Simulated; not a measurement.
This script drives the DFT code, driven from Python.

The script, `brfh2osi_freq.py`:
```python
"""Harmonic frequencies of BrFH2OSi at its relaxed geometry."""

import dft as az
from ase import Atoms
import numpy as np

atoms = Atoms(["O", "Si", "F", "Br", "H", "H"], positions=[
    (0.6384, 1.1201, -0.23),
    (0.0578, -0.3302, 0.2412),
    (0.2437, -1.3187, -1.0085),
    (-2.02, -0.1648, 0.6768),
    (0.3025, 1.4064, -1.1499),
    (0.8196, -0.7767, 1.4242),
])
geometry = az.Crystal.molecule_from_ase(atoms)

setup = (
    geometry.calculation()
    .basis(gaussian="def2-SVP")
    .functional("pbe")
)
symbols = [site.symbol for site in geometry.cartesian_sites]
start = np.array([site.position_ang for site in geometry.cartesian_sites], dtype=float)
r = setup.relax(force_tolerance=0.003).run().report
end = np.array(r["positions_ang"])

print("final positions (A) and the move of each atom")
for symbol, xyz, old in zip(symbols, end, start):
    print(f"{symbol:2s} {xyz[0]:10.5f} {xyz[1]:10.5f} {xyz[2]:10.5f}   {np.linalg.norm(xyz - old):7.4f}")

# same settings at the minimum
minimum = az.Crystal.molecule()
for symbol, place in zip(symbols, end):
    minimum = minimum.atom(symbol, place.tolist())
vibrating = minimum.calculation().basis(gaussian="def2-SVP").functional("pbe").phonons(temperatures=(200, 600, 100))
vib = vibrating.run().report["vibrations"]
sums = vib["harmonic_sums"]
modes = [m["omega_inv_cm"] for m in sums["modes_at_gamma"] if m["rigid_motion"] == "no"]
print("frequencies (1/cm):", " ".join(f"{w:.0f}" for w in modes))
print("imaginary modes:", sum(w < 0 for w in modes), " zero-point energy:", round(sums["zero_point_energy_ev"], 4), "eV")
print("T (K)   F_vib (eV)   S_vib (meV/K)   C_vib (meV/K)")
for row in zip(sums["temperatures_k"], sums["vibrational_free_energy_ev"], vib["entropy_ev_per_k"], vib["heat_capacity_ev_per_k"]):
    print(f"{row[0]:6.1f} {row[1]:11.4f} {1000 * row[2]:13.4f} {1000 * row[3]:15.4f}")
```

It is started by `python brfh2osi_freq.py`. Estimate its wall time and peak memory on 1 thread of Arm Neoverse V1 (shared host).

It took about 81 s, with a peak of 0.22 GiB, for 2 runs of the engine.

`python brfh2osi_freq.py` gives:
```text
final positions (A) and the move of each atom
O     0.72695    1.09618   -0.32442    0.1316
Si    0.08992   -0.33784    0.19966    0.0531
F     0.22984   -1.49017   -0.94540    0.1832
Br   -2.08890   -0.15259    0.63671    0.0806
H     0.23561    1.57037   -1.01880    0.2203
H     0.84858   -0.74985    1.40604    0.0435
frequencies (1/cm): 168 213 282 329 433 732 795 821 870 951 2275 3761
imaginary modes: 0  zero-point energy: 0.7211 eV
T (K)   F_vib (eV)   S_vib (meV/K)   C_vib (meV/K)
 200.0      0.7056        0.2249          0.3459
 300.0      0.6746        0.3955          0.4989
 400.0      0.6269        0.5550          0.6083
 500.0      0.5641        0.6993          0.6833
 600.0      0.4876        0.8289          0.7367
```

The frequencies are harmonic and unscaled, in a modest basis. The result belongs to the one conformer reached from this start, and soft torsions count as harmonic oscillators.
